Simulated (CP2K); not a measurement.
**TaSCl3 (SMILES [S]=[Ta]([Cl])([Cl])[Cl]) at IPEA1-xTB**

What is the energy difference between two shapes of TaSCl3 at IPEA1-xTB? 

The results are computed with CP2K 2026.2.

2 further runs of the same task are left out: 2 set aside as unsound or not needed.

## (1) The system as given

The species is TaSCl3 (5 atoms), meant as a singlet with charge 0. SMILES: `[S]=[Ta]([Cl])([Cl])[Cl]`. Geometry: a GFN2-xTB relaxation, a rough one for these elements and not checked as a minimum.

Bond lengths: S1–Ta2 2.227 Å, Ta2–Cl3 2.220 Å, Ta2–Cl4 2.219 Å, Ta2–Cl5 2.219 Å. Angles: S1–Ta2–Cl3 109.4°, S1–Ta2–Cl4 109.4°, S1–Ta2–Cl5 109.4°, Cl3–Ta2–Cl4 109.5°, Cl3–Ta2–Cl5 109.6°, Cl4–Ta2–Cl5 109.6°.

## (2) Energy and gradient at IPEA1-xTB

Contents of molecule.inp:

```
&GLOBAL
    PROJECT_NAME molecule
    RUN_TYPE ENERGY_FORCE
    PRINT_LEVEL MEDIUM
&END

&FORCE_EVAL
    METHOD Quickstep
    &DFT
        # Quickstep
        &QS
            METHOD XTB
            EPS_DEFAULT 1.0E-10
            &XTB
                GFN_TYPE TBLITE
                &TBLITE
                    METHOD IPEA1
                &END
                CHECK_ATOMIC_CHARGES F
            &END
        &END
        &POISSON
            PERIODIC NONE
            POISSON_SOLVER ANALYTIC
        &END
        &SCF
            SCF_GUESS ATOMIC
            EPS_SCF 1.0E-06
            MAX_SCF 150
            ADDED_MOS 2
            &DIAGONALIZATION
                ALGORITHM STANDARD
            &END
            &MIXING
                METHOD DIRECT_P_MIXING
                ALPHA 0.4
            &END
            &SMEAR ON
                METHOD FERMI_DIRAC
                ELECTRONIC_TEMPERATURE [K] 300
            &END
        &END
        # extra output
        &PRINT
            &MOMENTS
                PERIODIC F
                REFERENCE COM
                MAX_MOMENT 1
            &END
            &MO ON
                ENERGIES T
                OCCUPATION_NUMBERS T
                NDIGITS 6
                &EACH
                    QS_SCF 0
                &END
                ADD_LAST NUMERIC
            &END
            &HIRSHFELD OFF
            &END
        &END
    &END
    # atoms, cell and kinds
    &SUBSYS
        # vacuum box
        &CELL
            ABC 15.6 15.3 15.2
            PERIODIC NONE
        &END
        &COORD
            S      8.181715     7.009535     9.195205
            Ta     7.955715     7.148685     6.984305
            Cl     9.597835     6.021595     6.004795
            Cl     6.002165     6.282445     6.388105
            Cl     8.044595     9.278405     6.366665
        &END
    &END
    # extra output
    &PRINT
        &FORCES ON
        &END
    &END
&END
```

The run is started by

```console
$ OMP_NUM_THREADS=1 cp2k.psmp -i molecule.inp -o molecule.out
```

The program printed (excerpt; [...] marks lines left out):

```text
CP2K| version string:                                       CP2K version 2026.2
[...]
 GLOBAL| Method name                                                        CP2K
[...]
 GLOBAL| Run type                                                   ENERGY_FORCE
[...]
                             - Atoms:                                          5
[...]
                             - Spherical basis functions:                     45
[...]
 Number of electrons:                                                         32
[...]
  *** SCF run converged in    13 steps ***
[...]
  Fermi energy:                                                -0.37100163390258
[...]
 TB_DIPOLE| Moment [Debye]         -0.09406024       0.05534851      -0.88835268
 TB_DIPOLE| Derivative [a.u.]       0.00000000       0.00000000       0.00000000
[...]
 ENERGY| Total FORCE_EVAL ( QS ) energy [hartree]            -19.324392737536233
 FORCES| Atomic forces [hartree/bohr]
 FORCES|   Atom     x               y               z               |f|
 FORCES|      1 -3.57915221E-03  2.22974314E-03 -3.49748871E-02   3.52281821E-02
 FORCES|      2  8.00409655E-04 -3.78439976E-04  5.72863277E-03   5.79664608E-03
 FORCES|      3 -1.19746240E-02  8.26594593E-03  1.16386767E-02   1.86326670E-02
 FORCES|      4  1.49879808E-02  6.20178373E-03  8.68942950E-03   1.84013009E-02
 FORCES|      5 -2.34614249E-04 -1.63190328E-02  8.91814812E-03   1.85983666E-02
 FORCES| Sum     7.75746654E-17 -5.89805982E-17 -6.93889390E-17
 FORCES| Total atomic force                                       1.19630116E-16
[...]
```

Wall time 0.92 s (1 thread of Intel Xeon 6975P-C (Granite Rapids), shared host); peak memory 0.19 GiB.

## (3) The distorted shape

Contents of job.inp:

```
&GLOBAL
  PROJECT_NAME job
  RUN_TYPE ENERGY_FORCE
  PRINT_LEVEL MEDIUM
&END GLOBAL

&FORCE_EVAL
  METHOD Quickstep
  &DFT
    &QS
      METHOD XTB
      EPS_DEFAULT 1.0E-10
      &XTB
        GFN_TYPE TBLITE
        &TBLITE
          METHOD IPEA1
        &END TBLITE
        CHECK_ATOMIC_CHARGES F
      &END XTB
    &END QS
    &POISSON
      PERIODIC NONE
      POISSON_SOLVER ANALYTIC
    &END POISSON
    &SCF
      SCF_GUESS ATOMIC
      EPS_SCF 1.0E-06
      MAX_SCF 150
      ADDED_MOS 2
      &DIAGONALIZATION
        ALGORITHM STANDARD
      &END DIAGONALIZATION
      &MIXING
        METHOD DIRECT_P_MIXING
        ALPHA 0.4
      &END MIXING
      &SMEAR ON
        METHOD FERMI_DIRAC
        ELECTRONIC_TEMPERATURE [K] 300
      &END SMEAR
    &END SCF
    &PRINT
      &MOMENTS
        PERIODIC F
        REFERENCE COM
        MAX_MOMENT 1
      &END MOMENTS
      &MO ON
        ENERGIES T
        OCCUPATION_NUMBERS T
        NDIGITS 6
        &EACH
          QS_SCF 0
        &END EACH
        ADD_LAST NUMERIC
      &END MO
      &HIRSHFELD OFF
      &END HIRSHFELD
    &END PRINT
  &END DFT
  &SUBSYS
    &CELL
      ABC 15.5 15.3 15.1
      PERIODIC NONE
    &END CELL
    &COORD
      S      8.115410     7.004874     9.108790
      Ta     7.913656     7.053490     7.096754
      Cl     9.505278     6.017484     5.991210
      Cl     5.994722     6.156097     6.402648
      Cl     7.975174     9.282516     6.286672
    &END COORD
  &END SUBSYS
  &PRINT
    &FORCES ON
    &END FORCES
  &END PRINT
&END FORCE_EVAL
```

The run is started by

```console
$ OMP_NUM_THREADS=1 cp2k.psmp job.inp > job.out
```

The program printed (excerpt; [...] marks lines left out):

```text
CP2K| version string:                                       CP2K version 2026.2
[...]
 GLOBAL| Method name                                                        CP2K
[...]
 GLOBAL| Run type                                                   ENERGY_FORCE
[...]
                             - Atoms:                                          5
[...]
                             - Spherical basis functions:                     45
[...]
 Number of electrons:                                                         32
[...]
  *** SCF run converged in    12 steps ***
[...]
  Fermi energy:                                                -0.38461621780437
[...]
 TB_DIPOLE| Moment [Debye]          0.01949005      -0.65491131      -0.50047365
 TB_DIPOLE| Derivative [a.u.]       0.00000000       0.00000000       0.00000000
[...]
 ENERGY| Total FORCE_EVAL ( QS ) energy [hartree]            -19.298652345028529
 FORCES| Atomic forces [hartree/bohr]
 FORCES|   Atom     x               y               z               |f|
 FORCES|      1  1.47250098E-02 -3.01684553E-03  1.40495059E-01   1.41296811E-01
 FORCES|      2 -2.35564124E-02  3.10344560E-02 -1.84673636E-01   1.88738957E-01
 FORCES|      3 -5.63737428E-03  4.57204750E-03  1.18569476E-02   1.39021874E-02
 FORCES|      4  1.59992805E-02  8.73949607E-03  1.17202178E-02   2.16730080E-02
 FORCES|      5 -1.53050367E-03 -4.13291541E-02  2.06014123E-02   4.62045410E-02
 FORCES| Sum     6.80878964E-17  1.59594560E-16  1.24900090E-16
 FORCES| Total atomic force                                       2.13790593E-16
[...]
```

Wall time 0.88 s (1 thread of Intel Xeon 6975P-C (Granite Rapids), shared host); peak memory 0.19 GiB.

## (4) Outcome

At IPEA1-xTB:

| quantity | value |
| --- | --- |
| first shape: total energy | -19.32439 Eh |
| first shape: dipole moment (from atomic charges alone) | 0.90 D |
| first shape: HOMO energy | -13.31 eV |
| first shape: LUMO energy | -9.20 eV |
| first shape: HOMO–LUMO gap | 4.11 eV |
| first shape: largest force on an atom | 1.812 eV/Å |
| distorted shape: total energy | -19.29865 Eh |
| distorted shape: dipole moment (from atomic charges alone) | 0.82 D |
| distorted shape: HOMO energy | -13.28 eV |
| distorted shape: LUMO energy | -9.59 eV |
| distorted shape: HOMO–LUMO gap | 3.70 eV |
| distorted shape: largest force on an atom | 9.705 eV/Å |
| energy change with the atoms displaced | 0.700 eV |

**Reading.** With the atoms displaced the energy rises by 0.70 eV (16.2 kcal/mol). The first shape isn't relaxed at this level, so the change isn't measured from a minimum. The largest force (first shape) is 1.81 eV/Å: the shape isn't a stationary point for this species at this level. The dipole (first shape) comes from point charges on the atoms alone, without atomic dipoles, so it is partial. The dipole (distorted shape) comes from point charges on the atoms alone, without atomic dipoles, so it is partial.
